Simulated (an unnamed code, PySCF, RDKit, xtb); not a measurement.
# Which structure has the formula SiCF2?

Only the formula SiCF2 is given. Aim: find the structure of lowest free energy at 400 K, then its properties.

Plan: many cheap relaxations first (GFN2-xTB), then density-functional screening, relaxation at B3LYP-D3(BJ)/def2-SVP, vibrations and a final energy. The numbers are computed, not measured.

4 further runs of the same task are left out: 4 set aside as unsound or not needed.

**1. Candidates**

All bonding patterns within simple valence rules are listed by program: one Lewis structure each, at most two rings and one unusual centre or charged pair. O–O, O–halogen and N–halogen bonds and N–N–N chains are not drawn. That gives 4 candidates.

| label | SMILES | spin |
| --- | --- | --- |
| c218 | [C+]#[Si-](F)F | singlet |
| c372 | FC#[Si]F | singlet |
| c696 | FC(F)=[Si] | singlet |
| c932 | FC(F)=[Si] | triplet |

Candidates are built by distance geometry, with a force field where one applies, in up to four conformers (letters a to d). 10 starts with atoms placed at random are added, to find patterns that the rules miss.

**2. Cheap relaxation of all starts**

All 14 starts are relaxed the same way. One of them, c372a (enumerated, embedded by distance geometry and MMFF94), in full:

File start.xyz:

```xyz
4
c372a
C     -2.431459    -0.618514     2.698053
F     -2.067294    -0.982070     3.922407
F     -1.669031     0.233091     0.126417
Si    -3.001652    -0.116812     1.002310
```

Command:

```console
xtb start.xyz --gfn 2 --opt
```

What it wrote, cut to the lines that bear on the results:

```text
* xtb version 6.7.1
[...]
          :  # basis functions                  22          :
[...]
          :  # electrons                        22          :
[...]
          :  Hamiltonian                  GFN2-xTB          :
[...]
          :  net charge                          0          :
          :  unpaired electrons                  0          :
[...]
   *** convergence criteria satisfied after 15 iterations ***
[...]
   *** GEOMETRY OPTIMIZATION CONVERGED AFTER 18 ITERATIONS ***
[...]
   *** convergence criteria satisfied after 3 iterations ***
[...]
         ::                     SUMMARY                     ::
         :::::::::::::::::::::::::::::::::::::::::::::::::::::
         :: total energy             -13.237055053186 Eh    ::
         :: gradient norm              0.000219905529 Eh/a0 ::
         :: HOMO-LUMO gap              2.183357825896 eV    ::
         ::.................................................::
         :: SCC energy               -13.300551713904 Eh    ::
         :: -> isotropic ES            0.021240339055 Eh    ::
         :: -> anisotropic ES          0.005549928176 Eh    ::
         :: -> anisotropic XC         -0.016271288236 Eh    ::
         :: -> dispersion             -0.001653229472 Eh    ::
         :: repulsion energy           0.063496660718 Eh    ::
         :: add. restraining           0.000000000000 Eh    ::
         :: total charge              -0.000000000000 e     ::
         :::::::::::::::::::::::::::::::::::::::::::::::::::::
[...]
        11        2.0000           -0.3519745              -9.5777 (HOMO)
        12                         -0.2717376              -7.3944 (LUMO)
[...]
     #   Z          covCN         q      C6AA      α(0)
     1   6 C        1.670    -0.058    33.148     9.336
     2   9 F        0.794    -0.196    11.196     3.953
     3   9 F        0.705    -0.189    11.130     3.939
     4  14 Si       1.602     0.443   184.241    28.883
[...]
     #   Z sym  total        # sym  WBO       # sym  WBO       # sym  WBO
 ---------------------------------------------------------------------------
     1   6 C    3.395 --     4 Si   2.295     2 F    1.004
     2   9 F    1.166 --     1 C    1.004     4 Si   0.150
     3   9 F    1.325 --     4 Si   1.217
     4  14 Si   3.663 --     1 C    2.295     3 F    1.217     2 F    0.150
 ---------------------------------------------------------------------------
[...]
molecular dipole:
                 x           y           z       tot (Debye)
 q only:        0.004       0.185      -0.577
   full:       -0.295       0.418      -1.292       3.533
molecular quadrupole (traceless):
[...]
          | TOTAL ENERGY              -13.237055053186 Eh   |
          | GRADIENT NORM               0.000219905529 Eh/α |
          | HOMO-LUMO GAP               2.183357825896 eV   |
           -------------------------------------------------
[...]
```

**3. Distinct minima at GFN2-xTB**

14 of the 14 relaxations converged; 10 ended on a minimum already found. 4 distinct structures remain:

| label | start | SMILES after | spin | energy (kcal/mol) |
| --- | --- | --- | --- | --- |
| c372a | drawn and random | FC#[Si]F | singlet | 0.0 |
| c105 | random and drawn | [C][Si]([F])[F] ‡ | singlet | 3.2 |
| c696a | drawn and random | FC(F)=[Si] | singlet | 7.3 |
| c932a | drawn | [F][C]([F])[Si] ‡ | triplet | 45.8 |

‡ marks the bonded skeleton alone, with all bonds drawn single: no Lewis structure was assigned that passes a check against the bond lengths.

GFN2-xTB has no spin polarisation, so it can't rank spin states and is rough for open shells.

**4. Second filter: single points**

A choice of the minima (the low ones first, few conformers of a pattern, up to a cap) and the lowest that fell apart get a single point at r2SCAN-D4/def2-SVP on the tight-binding geometry, and one at HF/STO-3G for comparison. The lowest singlets are also tried as triplets at the same geometry (label ending in t). The first, c372a:

File input.yaml:

```yaml
crystal:
  periodic: [false, false, false]
  atoms:
    - {symbol: C, position_ang: [-1.857356, -0.668879, 2.845435]}
    - {symbol: F, position_ang: [-2.720013, -0.973773, 3.842398]}
    - {symbol: F, position_ang: [-2.207505, 0.320164, -0.226608]}
    - {symbol: Si, position_ang: [-2.384561, -0.161816, 1.287961]}
basis:
  gaussian: {orbitals: def2-SVP}
hamiltonian: {xc: r2scan, dispersion: d4}
scf: {lower_state_search: "off"}
```

Command:

```console
dft run input.yaml --threads 1 --pin off --max-ram 2610MiB --events-out events.jsonl --progress --plain --runs-dir runs
```

What it wrote, cut to the lines that bear on the results:

```text
Warning: RAYON_NUM_THREADS=1 ignored (pool sized by the plan → 1); use --threads N
Functional definition: r2SCAN
  name "r2SCAN"
[...]
650 factors; their error is unknown
[...]
mean field -14332.93650792 eV, -526.7257014527 hartree, gradient 2.0e-6 eV, S^2 0.000000; 0 other end points of the search recorded, 0 dependent functions left out
reference -14332.93651421 eV, -526.7257016838 hartree; 19, 19 occupied and 41, 41 virtual orbitals, 650 factors
Total energy: -14332.95146821 eV, -526.7262512333 hartree
Checks for a lower state left out: stability, starts, cluster_reference, orbital_swaps, neighbouring_geometries, increment
```

Run time: 0.81 s. Hardware: 1 thread of Intel Xeon Platinum 8488C (Sapphire Rapids), shared host.

Relative energies in kcal/mol, each column from its lowest structure that stays in one piece:

| label | SMILES | spin | GFN2-xTB | HF/STO-3G | r2SCAN-D4/def2-SVP |
| --- | --- | --- | --- | --- | --- |
| c105t | [C][Si]([F])[F] ‡ | triplet | – | – | 0.0 |
| c696a | FC(F)=[Si] | singlet | 7.3 | 10.7 | 5.9 |
| c932a | [F][C]([F])[Si] ‡ | triplet | 45.8 | 0.0 | 11.3 |
| c105 | [C][Si]([F])[F] ‡ | singlet | 3.2 | 81.8 | 22.5 |
| c372a | FC#[Si]F | singlet | 0.0 | 77.8 | 24.1 |
| c372at | FC#[Si]F | triplet | – | – | 45.0 |

‡ marks the bonded skeleton alone, with all bonds drawn single: no Lewis structure was assigned that passes a check against the bond lengths.

**5. Relaxing the best candidates**

3 candidates are relaxed at B3LYP-D3(BJ)/def2-SVP (chosen among the lowest in one piece, with other spins of them). The first, c105t:

File input.yaml:

```yaml
crystal:
  periodic: [false, false, false]
  atoms:
    - {symbol: C, position_ang: [1.017321, -0.380187, -0.825199]}
    - {symbol: F, position_ang: [-0.041015, 1.713448, 1.148272]}
    - {symbol: F, position_ang: [-1.692072, 0.986225, -0.389413]}
    - {symbol: Si, position_ang: [-0.157534, 0.699234, -0.074840]}
basis:
  gaussian:
    orbitals: def2-SVP
total_charge: 0
magnetization:
  spin_polarized: true
  initial_magnetization: 2
hamiltonian:
  xc: {name: B3LYP}
  dispersion: d3bj
relax:
  f_tol: 0.003
```

Command:

```console
dft run input.yaml --threads 1 --pin off --max-ram 2610MiB --events-out events.jsonl --progress --plain --runs-dir runs
```

What it wrote, cut to the lines that bear on the results:

```text
Warning: RAYON_NUM_THREADS=1 ignored (pool sized by the plan → 1); use --threads N
[...]
Functional definition: B3LYP
  name "B3LYP"
[...]
606 factors; integrals over basis functions are off by at most 3.8e-4 eV
[...]
mean field -14337.93085055 eV, -526.9092401593 hartree, gradient 2.5e-5 eV, S^2 2.003613; 2 other end points of the search recorded, 0 dependent functions left out
[...]
reference -14337.93101853 eV, -526.9092463323 hartree; 20, 18 occupied and 40, 42 virtual orbitals, 606 factors
relax step   1: F+E_penalty+E_count = -14338.05741131 eV  Δ(F+E_penalty+E_count) = +0.000e0 eV  max|allowed force component| = 9.651e-1 eV/Å  Δτ_max = 0.0000 Å  (56 SCF iters, accepted)
[...]
relax step   3: F+E_penalty+E_count = -14338.18504729 eV  Δ(F+E_penalty+E_count) = -4.575e-2 eV  max|allowed force component| = 1.432e-1 eV/Å  Δτ_max = 0.0593 Å  (38 SCF iters, accepted)
[...]
relax step  10: F+E_penalty+E_count = -14338.18867673 eV  Δ(F+E_penalty+E_count) = -1.374e-5 eV  max|allowed force component| = 8.464e-4 eV/Å  Δτ_max = 0.0041 Å  (33 SCF iters, accepted)
606 factors; integrals over basis functions are off by at most 4.4e-4 eV
[...]
mean field -14338.06264759 eV, -526.9140836111 hartree, gradient 2.1e-5 eV, S^2 2.003894; 3 other end points of the search recorded, 0 dependent functions left out
[...]
reference -14338.06281681 eV, -526.9140898295 hartree; 20, 18 occupied and 40, 42 virtual orbitals, 606 factors
Total energy: -14338.18884594 eV, -526.9187213150 hartree
Atom 0 at     1.004122    -0.413688    -0.795305 Å, force     0.000387    -0.000242    -0.000380 eV/Å
Atom 1 at     0.024198     1.691076     1.215675 Å, force     0.000623     0.000288     0.000212 eV/Å
Atom 2 at    -1.741684     0.913317    -0.428846 Å, force    -0.000290    -0.000165    -0.000678 eV/Å
Atom 3 at    -0.159936     0.828015    -0.132704 Å, force    -0.000719     0.000119     0.000846 eV/Å
Dipole moment:    -0.176842     0.288813     0.053250 e Å
```

It took 21 s on 1 thread of Intel Xeon Platinum 8488C (Sapphire Rapids), shared host.

Energy change by step (eV): 0.0000, -0.0819, -0.1276, -0.1279, -0.1298, -0.1262, -0.1309, -0.1308, -0.1313, -0.1313.

After the run. Bond lengths: C1–Si4 1.826 Å, F2–Si4 1.611 Å, F3–Si4 1.611 Å. Angles: C1–Si4–F2 126.5°, C1–Si4–F3 126.5°, F2–Si4–F3 103.7°.

**6. Ranking at B3LYP-D3(BJ)/def2-SVP**

| label | spin | r2SCAN-D4/def2-SVP (kcal/mol) | B3LYP-D3(BJ)/def2-SVP, relaxed (kcal/mol) | time |
| --- | --- | --- | --- | --- |
| c105t | triplet | 0.0 | 0.0 | 21 s |
| c696a | singlet | 5.9 | 2.9 | 4.2 s |
| c932a | triplet | 11.3 | 12.4 | 14 s |

c105t: Bond lengths: C1–Si4 1.826 Å, F2–Si4 1.611 Å, F3–Si4 1.611 Å. Angles: C1–Si4–F2 126.5°, C1–Si4–F3 126.5°, F2–Si4–F3 103.7°.

c696a: Bond lengths: C1–F2 1.330 Å, C1–F3 1.330 Å, C1–Si4 1.782 Å. Angles: F2–C1–F3 110.0°, F2–C1–Si4 125.0°, F3–C1–Si4 125.0°.

c932a: Bond lengths: C1–F2 1.316 Å, C1–F3 1.316 Å, C1–Si4 1.885 Å. Angles: F2–C1–F3 108.2°, F2–C1–Si4 125.9°, F3–C1–Si4 125.9°.

**7. Are they minima? Harmonic frequencies**

The lowest few in one piece go on as finalists. Harmonic vibrations at B3LYP-D3(BJ)/def2-SVP test each finalist and give the zero-point energy and the thermal terms. The first, c105t:

File input.yaml:

```yaml
crystal:
  periodic: [false, false, false]
  atoms:
    - {symbol: C, position_ang: [1.004122, -0.413688, -0.795305]}
    - {symbol: F, position_ang: [0.024198, 1.691076, 1.215675]}
    - {symbol: F, position_ang: [-1.741684, 0.913317, -0.428846]}
    - {symbol: Si, position_ang: [-0.159936, 0.828015, -0.132704]}
basis:
  gaussian: {orbitals: def2-SVP}
magnetization: {spin_polarized: true, initial_magnetization: 2}
hamiltonian: {xc: {name: B3LYP}, dispersion: d3bj}
scf: {lower_state_search: off}
phonons: {}
```

Command:

```console
dft run input.yaml --threads 1 --pin off --max-ram 2610MiB --events-out events.jsonl --progress --plain --runs-dir runs
```

What it wrote, cut to the lines that bear on the results:

```text
Warning: RAYON_NUM_THREADS=1 ignored (pool sized by the plan → 1); use --threads N
[... 2 set-up lines as earlier in the session ...]
[...]
609 factors; integrals over basis functions are off by at most 4.5e-4 eV
[...]
mean field -14338.06264513 eV, -526.9140835207 hartree, gradient 1.3e-6 eV, S^2 2.003894; 0 other end points of the search recorded, 0 dependent functions left out
[...]
reference -14338.06281445 eV, -526.9140897429 hartree; 20, 18 occupied and 40, 42 virtual orbitals, 609 factors
[...]
609 factors; integrals over basis functions are off by at most 4.5e-4 eV
mean field -14338.06264735 eV, -526.9140836021 hartree, gradient 2.0e-6 eV, S^2 2.003896; 0 other end points of the search recorded, 0 dependent functions left out
[...]
reference -14338.06281668 eV, -526.9140898248 hartree; 20, 18 occupied and 40, 42 virtual orbitals, 609 factors
[...]
609 factors; integrals over basis functions are off by at most 4.5e-4 eV
[...]
609 factors; integrals over basis functions are off by at most 4.5e-4 eV
mean field -14338.06255122 eV, -526.9140800693 hartree, gradient 2.3e-6 eV, S^2 2.003891; 0 other end points of the search recorded, 0 dependent functions left out
[...]
reference -14338.06272055 eV, -526.9140862923 hartree; 20, 18 occupied and 40, 42 virtual orbitals, 609 factors
Total energy: -14338.18884359 eV, -526.9187212284 hartree
Atom 0 at     1.004122    -0.413688    -0.795305 Å, force     0.000399    -0.000254    -0.000388 eV/Å
Atom 1 at     0.024198     1.691076     1.215675 Å, force     0.000622     0.000272     0.000186 eV/Å
Atom 2 at    -1.741684     0.913317    -0.428846 Å, force    -0.000272    -0.000167    -0.000678 eV/Å
Atom 3 at    -0.159936     0.828015    -0.132704 Å, force    -0.000749     0.000148     0.000881 eV/Å
Dipole moment:    -0.176841     0.288812     0.053249 e Å
Vibrations: 123.57 183.24 320.23 661.21 944.71 956.21 cm⁻¹, zero-point energy 0.197703 eV
Checks for a lower state left out: stability, starts, cluster_reference, orbital_swaps, neighbouring_geometries, increment
```

Wall time 30 s (1 thread of Intel Xeon Platinum 8488C (Sapphire Rapids), shared host).

**8. Thermal terms of the finalists**

At 400 K and 1 atm, ideal gas, rigid rotor and harmonic oscillator:

| label | SMILES | spin | point group | lowest mode (cm⁻¹) | zero-point (kcal/mol) | G − E (kcal/mol) |
| --- | --- | --- | --- | --- | --- | --- |
| c105t | [C][Si]([F])[F] ‡ | triplet | Cs | 124 | 4.6 | -21.4 |
| c696a | FC(F)=[Si] | singlet | C2v | 194 | 6.2 | -17.5 |
| c932a | [F][C]([F])[Si] ‡ | triplet | C2v | 262 | 6.1 | -18.6 |

‡ marks the bonded skeleton alone, with all bonds drawn single: no Lewis structure was assigned that passes a check against the bond lengths.

**9. Last filter: a higher level**

Each finalist gets a single point at CCSD(T)/def2-TZVPP.

c105t, CCSD(T)/def2-TZVPP:

input.yaml, as its differences from that of step 7:

```diff
@@ -8,6 +8,5 @@
 basis:
-  gaussian: {orbitals: def2-SVP}
+  gaussian: {orbitals: def2-TZVPP}
 magnetization: {spin_polarized: true, initial_magnetization: 2}
-hamiltonian: {xc: {name: B3LYP}, dispersion: d3bj}
-scf: {lower_state_search: off}
-phonons: {}
+correlation: {method: ccsd_t, frozen_orbitals: {C: 1, F: 1, Si: 5}}
+scf: {omitted_lower_state_checks: [cluster_reference]}
```

Command:

```console
dft run input.yaml --threads 1 --pin off --max-ram 2610MiB --events-out events.jsonl --progress --plain --runs-dir runs
```

What it wrote, cut to the lines that bear on the results:

```text
Warning: RAYON_NUM_THREADS=1 ignored (pool sized by the plan → 1); use --threads N
Functional definition: HF
  name "HF"
[...]
861 factors; integrals over basis functions are off by at most 9.2e-4 eV
[...]
mean field -14306.04368093 eV, -525.7374082894 hartree, gradient 2.3e-6 eV, S^2 2.104531; 7 other end points of the search recorded, 0 dependent functions left out
8 core orbitals not correlated: weight in the atoms' cores, before any rotation towards them, 1.000 or more for the frozen orbitals, at most 0.000 for the correlated occupied ones
reference -14306.04368093 eV, -525.7374082894 hartree; 12, 10 occupied and 115, 117 virtual orbitals, 861 factors
second order -18.93932195 eV of doubles, -0.00000000 eV of singles
cycle   1  -18.90410987 eV  change    3.5e-2 eV  update   1.1e-1
[...]
cycle  18  -19.59365677 eV  change   -1.1e-5 eV  update   1.1e-5
perturbative correction -0.72455727 eV, -0.0266269886 hartree
Total energy: -14326.36189497 eV, -526.4840888832 hartree
Checks for a lower state left out: cluster_reference
```

It took 1.8 min on 1 thread of Intel Xeon Platinum 8488C (Sapphire Rapids), shared host; peak memory 1.7 GiB.

**10. c696a at CCSD(T)/def2-TZVPP**

File input.yaml:

```yaml
crystal:
  periodic: [false, false, false]
  atoms:
    - {symbol: C, position_ang: [-2.298665, -0.404949, 1.925844]}
    - {symbol: F, position_ang: [-2.251001, -1.539675, 2.617681]}
    - {symbol: F, position_ang: [-1.733910, -0.574841, 0.733911]}
    - {symbol: Si, position_ang: [-3.014227, 1.119203, 2.510237]}
basis:
  gaussian: {orbitals: def2-TZVPP}
correlation: {method: ccsd_t, frozen_orbitals: {C: 1, F: 1, Si: 5}}
```

Command:

```console
dft run input.yaml --threads 1 --pin off --max-ram 2610MiB --events-out events.jsonl --progress --plain --runs-dir runs
```

What it wrote, cut to the lines that bear on the results:

```text
Warning: RAYON_NUM_THREADS=1 ignored (pool sized by the plan → 1); use --threads N
[... 2 set-up lines as earlier in the session ...]
[...]
883 factors; integrals over basis functions are off by at most 6.6e-4 eV
[...]
mean field -14304.10967333 eV, -525.6663348212 hartree, gradient 2.6e-6 eV, S^2 0.000000; 0 other end points of the search recorded, 0 dependent functions left out; unrestricted orbitals would lower it
8 core orbitals not correlated: weight in the atoms' cores, before any rotation towards them, 1.000 or more for the frozen orbitals, at most 0.000 for the correlated occupied ones
reference -14304.10967333 eV, -525.6663348212 hartree; 11, 11 occupied and 116, 116 virtual orbitals, 883 factors
second order -20.13523577 eV of doubles, -0.00000000 eV of singles
cycle   1  -19.92732858 eV  change    2.1e-1 eV  update   1.2e-1
[...]
cycle  11  -20.59861550 eV  change    2.3e-5 eV  update   7.0e-6
perturbative correction -0.83109172 eV, -0.0305420575 hartree
Total energy: -14325.53938056 eV, -526.4538620362 hartree
```

Wall time 22 s (1 thread of Intel Xeon Platinum 8488C (Sapphire Rapids), shared host); peak memory 0.77 GiB.

For c696a the log finds that unrestricted Hartree-Fock orbitals lie lower, a sign to watch the closed-shell reference there.

**11. The ranking**

Energies in kcal/mol from c105t; G adds the thermal terms to the CCSD(T)/def2-TZVPP energy. The columns left of the relaxed level are at the tight-binding geometries.

| label | SMILES | spin | r2SCAN-D4/def2-SVP | B3LYP-D3(BJ)/def2-SVP | HF/def2-TZVPP | MP2/def2-TZVPP | CCSD(T)/def2-TZVPP | G | share at equilibrium | T1 |
| --- | --- | --- | --- | --- | --- | --- | --- | --- | --- | --- |
| c105t | [C][Si]([F])[F] ‡ | triplet | 0.0 | 0.0 | 0.0 | 0.0 | 0.0 | 0.0 | 100.0 % | 0.034 |
| c696a | FC(F)=[Si] | singlet | 5.9 | 2.9 | 44.6 | 17.0 | 19.0 | 22.9 | < 0.1 % | 0.016 |
| c932a | [F][C]([F])[Si] ‡ | triplet | 11.3 | 12.4 | 35.8 | 32.4 | 32.7 | 35.5 | < 0.1 % | 0.024 |

‡ marks the bonded skeleton alone, with all bonds drawn single: no Lewis structure was assigned that passes a check against the bond lengths.

Lowest found: c105t, `[C][Si]([F])[F]` ‡, a triplet of point group Cs. Bond lengths: C1–Si4 1.826 Å, F2–Si4 1.611 Å, F3–Si4 1.611 Å. Angles: C1–Si4–F2 126.5°, C1–Si4–F3 126.5°, F2–Si4–F3 103.7°.

```xyz
4

C     1.0041   -0.4137   -0.7953
F     0.0242    1.6911    1.2157
F    -1.7417    0.9133   -0.4288
Si   -0.1599    0.8280   -0.1327
```

‡ marks the bonded skeleton alone, with all bonds drawn single: no Lewis structure was assigned that passes a check against the bond lengths.

**12. Density, orbitals and dipole (PBE0/def2-TZVPD)**

File input.yaml:

```yaml
crystal:
  periodic: [false, false, false]
  atoms:
    - {symbol: C, position_ang: [1.004122, -0.413688, -0.795305]}
    - {symbol: F, position_ang: [0.024198, 1.691076, 1.215675]}
    - {symbol: F, position_ang: [-1.741684, 0.913317, -0.428846]}
    - {symbol: Si, position_ang: [-0.159936, 0.828015, -0.132704]}
basis:
  gaussian:
    orbitals: def2-TZVPD
hamiltonian:
  xc: pbe0
magnetization:
  spin_polarized: true
  initial_magnetization: 2
output: {forces: true, orbitals: {seedname: orbitals}}
```

Command:

```console
dft run input.yaml --threads 1 --pin off --max-ram 2610MiB --events-out events.jsonl --progress --plain --runs-dir runs
```

What it wrote, cut to the lines that bear on the results:

```text
Warning: RAYON_NUM_THREADS=1 ignored (pool sized by the plan → 1); use --threads N
Functional definition: PBE0
  name "PBE0"
[...]
864 factors; their error is unknown
[...]
mean field -14339.07196712 eV, -526.9511754196 hartree, gradient 5.7e-5 eV, S^2 2.008182; 2 other end points of the search recorded, 0 dependent functions left out
[...]
reference -14339.07200480 eV, -526.9511768043 hartree; 20, 18 occupied and 140, 142 virtual orbitals, 864 factors
Total energy: -14339.07200480 eV, -526.9511768043 hartree
Atom 0 at     1.004122    -0.413688    -0.795305 Å, force    -0.112482     0.169615     0.040463 eV/Å
Atom 1 at     0.024198     1.691076     1.215675 Å, force    -0.133270    -0.558683    -0.958504 eV/Å
Atom 2 at    -1.741684     0.913317    -0.428846 Å, force     1.100896    -0.015164     0.190799 eV/Å
Atom 3 at    -0.159936     0.828015    -0.132704 Å, force    -0.855145     0.404232     0.727242 eV/Å
Dipole moment:    -0.164523     0.277004     0.045610 e Å
```

It took 7.8 s on 1 thread of Intel Xeon Platinum 8488C (Sapphire Rapids), shared host.

(Part 1 of 2 ends here.)
